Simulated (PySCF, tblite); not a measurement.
**C₄H₁₆AlNOSi, a solvent cluster: infrared bands, interaction energy, NMR shifts and electronic excitations**

Wanted: the infrared bands, interaction energy, NMR shifts and electronic excitations for `C[CH](C)[AlH][N](C)[SiH3]` with `O`.

Programs: tblite 0.8.0 and PySCF 2.14.0. All values are calculated, for the isolated system unless a continuum is named. Atoms count from 0, parts from 1.

## (1) Starting point

24 atoms, charge 0, multiplicity 1; geometry: rigid parts in contact. Parts: 1 = atoms 0–20, `C[CH](C)[AlH][N](C)[SiH3]`, charge 0; 2 = atoms 21–23, `O`, charge 0.

## (2) Bringing the parts together with GFN2-xTB

Job settings and geometry (Å):

```
{"job": {"kind": "dock", "xc": "GFN2-xTB", "basis": "xTB"}, "charge": 0, "multiplicity": 1, "parts": [{"atoms": "0-20", "charge": 0, "multiplicity": 1}, {"atoms": "21-23", "charge": 0, "multiplicity": 1}]}
C      0.764695     2.116391    -0.519491
C      0.304776     1.521660     0.819827
C     -0.735447     2.421200     1.502848
Al    -0.591305    -0.286271     0.678228
N     -0.091758    -1.633581    -0.430520
C     -0.126039    -1.498915    -1.886022
Si     0.383655    -3.193289     0.173373
H      1.265093     3.075592    -0.374123
H      1.460507     1.440790    -1.018009
H     -0.085690     2.276108    -1.183120
H      1.194183     1.501751     1.472518
H     -1.593061     2.577395     0.847032
H     -1.102579     1.946416     2.416220
H     -0.321494     3.396067     1.763627
H     -1.869122    -0.496966     1.519633
H      0.841013    -1.748392    -2.330508
H     -0.877084    -2.160476    -2.326559
H     -0.375067    -0.471280    -2.159683
H      1.715715    -3.538985    -0.344748
H     -0.556051    -4.239664    -0.251239
H      0.395062    -3.005550     1.630714
O      2.367405    -0.476918     1.186374
H      2.084096    -1.085045     1.871989
H      1.892776    -0.710116     0.386083
```

Level: GFN2-xTB search for minima from random contacts, gas phase.

Started as:

```bash
$ OMP_NUM_THREADS=1 python cluster_run.py task.json out
```

The driver reads the jobs from task.json and runs them one after another.

What it wrote:

```text
step      E/eV     max force
  0    -721.66932    0.421
  1    -721.67536    0.267
  2    -721.68115    0.180
  3    -721.68588    0.211
  4    -721.69354    0.319
  5    -721.70174    0.338
  6    -721.71195    0.255
  7    -721.72397    0.319
  8    -721.73940    0.345
  9    -721.75850    0.502
 10    -721.78065    0.588
 11    -721.80642    0.539
 12    -721.83489    0.536
 13    -721.86563    0.404
 14    -721.84220    1.752
 15    -721.90588    0.465
 16    -721.92140    0.385
 17    -721.95177    0.717
 18    -721.96599    0.361
 19    -721.97864    0.346
 20    -722.01821    0.460
 21    -722.03369    0.449
 22    -722.05967    0.407
 23    -722.08685    0.403
 24    -722.10974    0.431
 25    -722.13341    0.439
 26    -722.14922    0.439
 27    -722.16622    0.321
 28    -722.18365    0.441
 29    -722.21072    0.412
 30    -722.22612    0.325
 31    -722.24571    0.274
 32    -722.26171    0.253
 33    -722.27774    0.367
 34    -722.29024    0.337
 35    -722.30123    0.189
 36    -722.31091    0.204
 37    -722.31853    0.184
 38    -722.32363    0.146
 39    -722.32744    0.155
 40    -722.33116    0.165
 41    -722.33565    0.160
 42    -722.34117    0.218
 43    -722.34789    0.219
 44    -722.35597    0.203
 45    -722.36471    0.171
 46    -722.37199    0.165
 47    -722.37715    0.167
 48    -722.38099    0.148
 49    -722.38478    0.143
 50    -722.38877    0.135
 51    -722.39281    0.135
 52    -722.39737    0.163
 53    -722.40393    0.168
 54    -722.41306    0.237
 55    -722.42282    0.217
 56    -722.43012    0.202
 57    -722.43515    0.236
 58    -722.43942    0.185
 59    -722.44527    0.220
 60    -722.45362    0.219
 61    -722.45835    0.132
 62    -722.46119    0.121
 63    -722.46348    0.089
 64    -722.46527    0.098
 65    -722.46662    0.064
 66    -722.46747    0.058
 67    -722.46839    0.063
 68    -722.46957    0.100
 69    -722.47099    0.113
 70    -722.47229    0.083
 71    -722.47339    0.067
 72    -722.47434    0.071
 73    -722.47523    0.069
 74    -722.47605    0.072
 75    -722.47671    0.082
 76    -722.47753    0.067
 77    -722.47884    0.087
 78    -722.48122    0.119
 79    -722.48318    0.140
 80    -722.48579    0.134
 81    -722.48895    0.168
 82    -722.49290    0.173
 83    -722.49649    0.138
 84    -722.49665    0.364
 85    -722.49949    0.124
 86    -722.50078    0.068
 87    -722.50202    0.120
 88    -722.50424    0.211
 89    -722.50578    0.149
 90    -722.50803    0.076
 91    -722.50960    0.086
 92    -722.51134    0.101
 93    -722.51276    0.093
 94    -722.51313    0.246
 95    -722.51537    0.084
 96    -722.51695    0.091
 97    -722.51977    0.119
 98    -722.52161    0.113
 99    -722.52359    0.137
100    -722.52573    0.099
101    -722.52763    0.073
102    -722.52889    0.069
103    -722.53032    0.095
104    -722.53166    0.146
105    -722.53220    0.239
106    -722.53431    0.082
107    -722.53588    0.096
108    -722.53792    0.123
109    -722.53948    0.083
110    -722.54105    0.116
111    -722.54230    0.136
112    -722.54387    0.146
113    -722.54541    0.111
114    -722.54722    0.143
115    -722.54899    0.116
116    -722.55033    0.101
117    -722.55157    0.052
118    -722.55234    0.070
119    -722.55307    0.069
120    -722.55373    0.075
121    -722.55463    0.070
122    -722.55573    0.075
123    -722.55704    0.085
124    -722.55831    0.110
125    -722.55942    0.111
126    -722.56059    0.140
127    -722.56187    0.113
128    -722.56315    0.147
129    -722.56430    0.114
130    -722.56631    0.176
131    -722.56867    0.145
132    -722.57008    0.331
133    -722.57326    0.105
134    -722.57583    0.105
135    -722.57867    0.166
136    -722.58100    0.103
137    -722.58308    0.295
138    -722.58529    0.147
139    -722.58687    0.104
140    -722.58850    0.152
141    -722.58952    0.137
142    -722.59135    0.110
143    -722.59281    0.104
144    -722.59445    0.119
145    -722.59546    0.291
146    -722.59751    0.114
147    -722.59953    0.136
148    -722.60268    0.142
149    -722.60480    0.137
150    -722.60818    0.174
151    -722.61098    0.226
152    -722.61202    0.309
153    -722.61524    0.541
154    -722.61906    0.171
155    -722.62327    0.103
156    -722.62787    0.289
157    -722.63201    0.122
158    -722.63568    0.129
159    -722.63972    0.121
160    -722.64289    0.153
161    -722.64582    0.149
162    -722.64859    0.202
163    -722.64889    0.212
164    -722.65188    0.101
165    -722.65306    0.124
166    -722.65515    0.122
167    -722.65636    0.098
168    -722.65778    0.070
169    -722.65877    0.073
170    -722.66030    0.067
171    -722.66121    0.070
172    -722.66204    0.065
173    -722.66273    0.058
174    -722.66345    0.060
175    -722.66413    0.063
176    -722.66480    0.061
177    -722.66554    0.061
178    -722.66650    0.063
179    -722.66769    0.085
180    -722.66896    0.092
181    -722.67015    0.082
182    -722.67126    0.068
183    -722.67229    0.081
184    -722.67318    0.074
185    -722.67397    0.061
186    -722.67476    0.068
187    -722.67566    0.058
188    -722.67665    0.065
189    -722.67756    0.072
190    -722.67834    0.064
191    -722.67909    0.062
192    -722.67984    0.068
193    -722.68072    0.075
194    -722.68162    0.064
195    -722.68254    0.068
196    -722.68344    0.070
197    -722.68437    0.063
198    -722.68535    0.060
199    -722.68644    0.064
200    -722.68745    0.079
201    -722.68745    0.079
202    -722.69395    0.125
203    -722.69419    0.068
204    -722.69504    0.024
205    -722.69511    0.060
206    -722.69524    0.042
207    -722.69526    0.028
208    -722.69529    0.005

distinct minima (kcal/mol above the lowest): 0.00 4.89 26.99
binding energy -28.211 kcal/mol
```

Step by step:

| step | energy from step 0 (eV) | largest force (eV/Å) |
| --- | --- | --- |
| 0 | 0.0000 | 0.4207 |
| 8 | -0.0701 | 0.3456 |
| 16 | -0.2521 | 0.3854 |
| 24 | -0.4404 | 0.4308 |
| 32 | -0.5924 | 0.2526 |
| 40 | -0.6618 | 0.1657 |
| 48 | -0.7117 | 0.1482 |
| 56 | -0.7608 | 0.2016 |
| 64 | -0.7960 | 0.0969 |
| 72 | -0.8050 | 0.0717 |
| 80 | -0.8165 | 0.1339 |
| 88 | -0.8349 | 0.2108 |
| 96 | -0.8476 | 0.0903 |
| 104 | -0.8623 | 0.1463 |
| 112 | -0.8745 | 0.1463 |
| 120 | -0.8844 | 0.0745 |
| 128 | -0.8938 | 0.1475 |
| 136 | -0.9117 | 0.1033 |
| 144 | -0.9251 | 0.1190 |
| 152 | -0.9427 | 0.3085 |
| 160 | -0.9736 | 0.1528 |
| 168 | -0.9885 | 0.0706 |
| 176 | -0.9955 | 0.0605 |
| 184 | -1.0039 | 0.0736 |
| 192 | -1.0105 | 0.0683 |
| 200 | -1.0181 | 0.0787 |
| 208 | -1.0260 | 0.0045 |

Close pairs (by a distance rule), those that changed most:

```csv
bond,before (Å),after (Å),change (Å)
Al3–O21,3.008,1.874,-1.134
Al3–N4,1.815,1.858,+0.043
N4–Si6,1.739,1.714,-0.025
Si6–H20,1.469,1.494,+0.024
O21–H22,0.959,0.973,+0.014
C1–Al3,2.023,2.034,+0.012
Al3–H14,1.544,1.552,+0.007
N4–C5,1.462,1.456,-0.006
```

Bonds that formed: Al3–O21.

Contacts between the parts in the structure taken on (a selection, picked against the atoms' radii; other short pairs can be missing):

| atoms | distance (Å) | kind (by distance and angle) | angle (°) |
| --- | --- | --- | --- |
| Al3···O21 | 1.87 | bonding distance | – |
| Al3···H22 | 2.25 | inside the van der Waals sum | – |

Minima and a leading contact of each: 0.00 kcal/mol, Al3···O21 1.87 Å (bond); 4.89 kcal/mol, Al3···O21 1.91 Å (bond); 26.99 kcal/mol, H7···O21 2.42 Å (weak hydrogen bond).

## (3) Harmonic vibrations: GFN2-xTB

Job settings and geometry (Å):

```
{"job": {"kind": "ir", "xc": "GFN2-xTB", "basis": "xTB"}, "charge": 0, "multiplicity": 1, "parts": [{"atoms": "0-20", "charge": 0, "multiplicity": 1}, {"atoms": "21-23", "charge": 0, "multiplicity": 1}]}
C      0.884223     1.918423    -0.888837
C      0.594677     1.602463     0.585645
C     -0.512236     2.532198     1.104396
Al    -0.079526    -0.270767     1.004466
N      0.128618    -1.644356    -0.229879
C     -0.834161    -1.302992    -1.267553
Si     1.047180    -3.059160    -0.534662
H      1.216704     2.951253    -1.017194
H      1.659229     1.258192    -1.276697
H     -0.010887     1.776948    -1.493596
H      1.511703     1.874214     1.139653
H     -1.444583     2.344559     0.570094
H     -0.698901     2.343336     2.162405
H     -0.254287     3.585744     0.981073
H     -1.464924    -0.357002     1.697666
H     -0.348988    -1.060400    -2.216836
H     -1.543011    -2.114955    -1.448013
H     -1.404944    -0.425460    -0.942262
H      1.914411    -2.947273    -1.713884
H      0.194690    -4.244883    -0.684594
H      1.891821    -3.222030     0.686709
O      1.071495    -1.021562     2.279302
H      1.333292    -1.830233     1.805518
H      1.492537    -0.958369     3.141636
```

Level: GFN2-xTB harmonic vibrations, gas phase.

What it wrote:

```text
mode    cm-1     km/mol
  1       8.8      0.69
  2      46.3      0.32
  3      83.7      0.28
  4     109.1      7.01
  5     133.1      3.24
  6     148.5      0.97
  7     157.2      2.89
  8     175.8      1.17
  9     199.7      1.28
 10     213.1      3.73
 11     222.9      2.96
 12     225.3     16.82
 13     244.4      6.22
 14     263.3      6.21
 15     288.3      2.14
 16     326.3     72.34
 17     360.9     23.07
 18     387.8    105.87
 19     417.3     25.94
 20     454.4     45.10
 21     547.8     45.21
 22     565.6     77.62
 23     576.3     84.57
 24     627.6    304.71
 25     676.0    480.57
 26     765.9    301.03
 27     820.5    154.90
 28     830.5    316.15
 29     897.9    369.16
 30     912.4      9.18
 31     925.4      5.98
 32     972.8     12.08
 33     987.6      6.13
 34    1099.8      2.45
 35    1102.7      0.40
 36    1115.4     80.04
 37    1161.4    118.45
 38    1162.1     27.63
 39    1252.8      5.02
 40    1304.7      0.50
 41    1366.6    146.31
 42    1400.6      0.09
 43    1413.3      0.32
 44    1420.6      1.59
 45    1489.2      1.57
 46    1496.2      0.10
 47    1500.7      0.48
 48    1504.9      0.65
 49    1508.7      2.00
 50    1516.2      0.79
 51    1741.1    267.57
 52    1958.1    549.47
 53    2182.3    465.14
 54    2211.9    225.48
 55    2797.9     93.43
 56    2894.2     63.66
 57    2916.7     67.10
 58    2944.7     59.16
 59    2958.0     32.04
 60    2964.7    141.57
 61    2976.6     51.90
 62    2990.3     28.68
 63    2998.9     67.59
 64    3006.9     31.57
 65    3293.1    293.81
 66    3535.7     35.50
```

The strongest bands and the atoms that carry them:

| cm⁻¹ | km/mol | atoms |
| --- | --- | --- |
| 628 | 304.7 | H20 27 %, H14 26 %, H18 11 %, H19 10 % |
| 676 | 480.6 | H14 58 %, Al3 19 % |
| 830 | 316.1 | H20 34 %, H19 28 %, H18 27 % |
| 898 | 369.2 | N4 43 %, Si6 17 %, H17 17 %, C5 11 % |
| 1958 | 549.5 | H20 97 % |
| 2182 | 465.1 | H18 50 %, H19 45 % |

Strongest bands of the parts alone (cm⁻¹, km/mol): part 1: 820 (381), 869 (336), 2175 (407); part 2: 1540 (133), 3643 (7), 3651 (17).

On forming the cluster at 298.15 K and 1 atm (harmonic, kcal/mol): zero-point energy +1.91, all enthalpy terms beyond the electronic energy +0.97, −TΔS +10.65.

## (4) Counterpoise and decomposition: PBE0-D3(BJ)/def2-SVP

Same as in step 3 but for these lines:

```diff
@@ -1,2 +1,2 @@
-{"job": {"kind": "ir", "xc": "GFN2-xTB", "basis": "xTB"}, "charge": 0, "multiplicity": 1, "parts": [{"atoms": "0-20", "charge": 0, "multiplicity": 1}, {"atoms": "21-23", "charge": 0, "multiplicity": 1}]}
+{"job": {"kind": "inter", "xc": "PBE0", "basis": "def2-SVP", "disp": "d3bj", "pairs": false}, "charge": 0, "multiplicity": 1, "parts": [{"atoms": "0-20", "charge": 0, "multiplicity": 1}, {"atoms": "21-23", "charge": 0, "multiplicity": 1}]}
 C      0.884223     1.918423    -0.888837
```

Level: PBE0-D3(BJ)/def2-SVP interaction energy, counterpoise and uncorrected, gas phase.

What it wrote:

```text
part 1, own basis, geometry of the cluster
coarse grid: 17336 points
cycle   1  E = -746.5206996430  dE =  2.365e-01  |g| = 5.658e-01  |ddm| = 4.292e+00
cycle   2  E = -746.4326494525  dE =  8.805e-02  |g| = 8.283e-01  |ddm| = 1.515e+00
cycle   3  E = -746.6030903386  dE = -1.704e-01  |g| = 8.893e-02  |ddm| = 9.645e-01
cycle   4  E = -746.6045785825  dE = -1.488e-03  |g| = 4.210e-02  |ddm| = 1.257e-01
cycle   5  E = -746.6050241112  dE = -4.455e-04  |g| = 8.414e-03  |ddm| = 4.934e-02
cycle   6  E = -746.6050406647  dE = -1.655e-05  |g| = 2.829e-03  |ddm| = 1.115e-02
cycle   7  E = -746.6050426468  dE = -1.982e-06  |g| = 3.019e-04  |ddm| = 2.721e-03
final grid: 154848 points
cycle   8  E = -746.7020221380  dE = -2.708e-05  |g| = 8.692e-03  |ddm| = 2.849e-02
cycle   9  E = -746.7020082702  dE =  1.387e-05  |g| = 1.138e-02  |ddm| = 1.995e-02
cycle  10  E = -746.7020419691  dE = -3.370e-05  |g| = 1.071e-03  |ddm| = 1.184e-02
cycle  11  E = -746.7020422215  dE = -2.524e-07  |g| = 2.310e-04  |ddm| = 1.116e-03
cycle  12  E = -746.7020422331  dE = -1.160e-08  |g| = 7.352e-05  |ddm| = 3.022e-04
cycle  13  E = -746.7020422344  dE = -1.306e-09  |g| = 2.448e-05  |ddm| = 9.841e-05
cycle  14  E = -746.7020422346  dE = -1.648e-10  |g| = 3.871e-06  |ddm| = 3.225e-05
converged SCF energy = -746.7020422346

part 2, own basis, geometry of the cluster
coarse grid: 2328 points
cycle   1  E = -76.1816975903  dE = -1.275e-02  |g| = 6.512e-01  |ddm| = 1.372e+00
cycle   2  E = -76.1341063274  dE =  4.759e-02  |g| = 8.291e-01  |ddm| = 9.245e-01
cycle   3  E = -76.2597302208  dE = -1.256e-01  |g| = 2.318e-02  |ddm| = 5.417e-01
cycle   4  E = -76.2598240670  dE = -9.385e-05  |g| = 2.649e-03  |ddm| = 1.198e-02
cycle   5  E = -76.2598252526  dE = -1.186e-06  |g| = 3.164e-04  |ddm| = 1.584e-03
final grid: 21952 points
cycle   6  E = -76.2743825030  dE = -7.793e-06  |g| = 2.426e-03  |ddm| = 7.655e-03
cycle   7  E = -76.2743818938  dE =  6.092e-07  |g| = 3.060e-03  |ddm| = 3.386e-03
cycle   8  E = -76.2743835543  dE = -1.660e-06  |g| = 4.363e-05  |ddm| = 1.854e-03
cycle   9  E = -76.2743835548  dE = -4.513e-10  |g| = 7.934e-06  |ddm| = 4.209e-05
converged SCF energy = -76.2743835548

part 1, own basis, relaxed alone
coarse grid: 17336 points
cycle   1  E = -746.5378591019  dE =  2.037e-01  |g| = 5.589e-01  |ddm| = 4.287e+00
cycle   2  E = -746.4552588820  dE =  8.260e-02  |g| = 8.099e-01  |ddm| = 1.441e+00
cycle   3  E = -746.6164607512  dE = -1.612e-01  |g| = 1.004e-01  |ddm| = 9.094e-01
cycle   4  E = -746.6184807796  dE = -2.020e-03  |g| = 4.180e-02  |ddm| = 1.334e-01
cycle   5  E = -746.6189213979  dE = -4.406e-04  |g| = 7.707e-03  |ddm| = 4.800e-02
cycle   6  E = -746.6189352514  dE = -1.385e-05  |g| = 2.616e-03  |ddm| = 1.010e-02
cycle   7  E = -746.6189369208  dE = -1.669e-06  |g| = 2.891e-04  |ddm| = 2.435e-03
final grid: 154848 points
cycle   8  E = -746.7156160847  dE = -2.613e-05  |g| = 8.704e-03  |ddm| = 2.529e-02
cycle   9  E = -746.7156023224  dE =  1.376e-05  |g| = 1.142e-02  |ddm| = 1.987e-02
cycle  10  E = -746.7156357142  dE = -3.339e-05  |g| = 1.226e-03  |ddm| = 1.178e-02
cycle  11  E = -746.7156360473  dE = -3.331e-07  |g| = 2.099e-04  |ddm| = 1.190e-03
cycle  12  E = -746.7156360571  dE = -9.766e-09  |g| = 6.402e-05  |ddm| = 2.735e-04
cycle  13  E = -746.7156360581  dE = -9.743e-10  |g| = 2.101e-05  |ddm| = 8.251e-05
converged SCF energy = -746.7156360581

part 2, own basis, relaxed alone
coarse grid: 2328 points
cycle   1  E = -76.1835688516  dE = -2.340e-03  |g| = 6.502e-01  |ddm| = 1.382e+00
cycle   2  E = -76.1370351864  dE =  4.653e-02  |g| = 8.255e-01  |ddm| = 9.260e-01
cycle   3  E = -76.2612839237  dE = -1.242e-01  |g| = 2.261e-02  |ddm| = 5.407e-01
cycle   4  E = -76.2613730784  dE = -8.915e-05  |g| = 2.637e-03  |ddm| = 1.181e-02
cycle   5  E = -76.2613742634  dE = -1.185e-06  |g| = 3.200e-04  |ddm| = 1.617e-03
final grid: 21952 points
cycle   6  E = -76.2759520001  dE = -7.928e-06  |g| = 2.502e-03  |ddm| = 8.223e-03
cycle   7  E = -76.2759513598  dE =  6.404e-07  |g| = 3.154e-03  |ddm| = 3.551e-03
cycle   8  E = -76.2759531198  dE = -1.760e-06  |g| = 3.515e-05  |ddm| = 1.913e-03
cycle   9  E = -76.2759531202  dE = -3.468e-10  |g| = 3.939e-06  |ddm| = 4.244e-05
converged SCF energy = -76.2759531202

cluster
final grid: 176800 points
cycle   1  E = -823.0219738282  dE = -4.933e-02  |g| = 7.054e-02  |ddm| = 8.262e-01
cycle   2  E = -823.0231619805  dE = -1.188e-03  |g| = 3.964e-02  |ddm| = 1.316e-01
cycle   3  E = -823.0234419457  dE = -2.800e-04  |g| = 1.416e-02  |ddm| = 4.017e-02
cycle   4  E = -823.0234784635  dE = -3.652e-05  |g| = 3.801e-03  |ddm| = 1.268e-02
cycle   5  E = -823.0234812797  dE = -2.816e-06  |g| = 1.152e-03  |ddm| = 4.693e-03
cycle   6  E = -823.0234815809  dE = -3.012e-07  |g| = 3.633e-04  |ddm| = 1.527e-03
cycle   7  E = -823.0234816123  dE = -3.134e-08  |g| = 8.670e-05  |ddm| = 4.988e-04
cycle   8  E = -823.0234816140  dE = -1.773e-09  |g| = 2.371e-05  |ddm| = 1.128e-04
cycle   9  E = -823.0234816142  dE = -1.355e-10  |g| = 5.778e-06  |ddm| = 2.695e-05
converged SCF energy = -823.0234816142

part 1 in the basis of the cluster
final grid: 176800 points
cycle   1  E = -746.7029463163  dE = -9.143e-04  |g| = 2.434e-03  |ddm| = 1.309e-01
cycle   2  E = -746.7029481006  dE = -1.784e-06  |g| = 7.404e-04  |ddm| = 6.559e-03
cycle   3  E = -746.7029481549  dE = -5.431e-08  |g| = 6.122e-04  |ddm| = 1.488e-03
cycle   4  E = -746.7029482475  dE = -9.255e-08  |g| = 1.465e-04  |ddm| = 7.313e-04
cycle   5  E = -746.7029482518  dE = -4.352e-09  |g| = 6.255e-05  |ddm| = 2.060e-04
cycle   6  E = -746.7029482527  dE = -8.936e-10  |g| = 9.285e-06  |ddm| = 6.246e-05
converged SCF energy = -746.7029482527

part 2 in the basis of the cluster
final grid: 176800 points
cycle   1  E = -76.2842535225  dE = -9.867e-03  |g| = 4.242e-02  |ddm| = 5.960e-01
cycle   2  E = -76.2841233649  dE =  1.302e-04  |g| = 5.372e-02  |ddm| = 6.406e-02
cycle   3  E = -76.2846434816  dE = -5.201e-04  |g| = 2.930e-03  |ddm| = 4.179e-02
cycle   4  E = -76.2846455062  dE = -2.025e-06  |g| = 1.969e-04  |ddm| = 3.827e-03
cycle   5  E = -76.2846455140  dE = -7.776e-09  |g| = 3.243e-05  |ddm| = 1.841e-04
cycle   6  E = -76.2846455142  dE = -2.315e-10  |g| = 3.729e-06  |ddm| = 3.619e-05
converged SCF energy = -76.2846455142

Interaction energy (kcal/mol)
  counterpoise      -24.494
  uncorrected       -31.506
  dispersion part    -1.974
  deformation         9.202
  binding           -15.292

Decomposition of the uncorrected value (kcal/mol)
  electrostatic     -56.838
  Pauli              59.206
  orbital           -31.901
  dispersion         -1.974

Charge of each part in the cluster: -0.095 0.095
```

Wall time 64 s (1 thread of Intel Xeon 6975P-C, shared host); peak memory 0.68 GiB.

Contacts at this geometry (a selection, picked against the atoms' radii; other short pairs can be missing):

| atoms | distance (Å) | kind (by distance and angle) | angle (°) |
| --- | --- | --- | --- |
| Al3···O21 | 1.87 | bonding distance | – |
| Al3···H22 | 2.25 | inside the van der Waals sum | – |

The decomposition goes in steps from the parts' own densities: electrostatics between them unchanged, then the rise on making their orbitals orthogonal (called Pauli here; it holds the exchange-correlation between the parts too, so it can be small or negative at long range), then orbital relaxation, then the dispersion term. Charges of the parts share the cluster's density out in proportion to the parts' own densities.

The SCF energies in the log hold no dispersion term; the tabulated energies do.

The parts:

```
part                     SMILES  deformation (kcal/mol)  HOMO alone (eV)  charge in the cluster (e)
   1  C[CH](C)[AlH][N](C)[SiH3]                    8.22            -6.39                     -0.095
   2                          O                    0.98            -8.28                      0.095
```

0.40 electrons are displaced on forming the cluster; the change lies nearest to O21 16 %; Al3 12 %; H14, H22, H23 about 9 % each; C1 6 %.

(Part 1 of 3 ends here.)
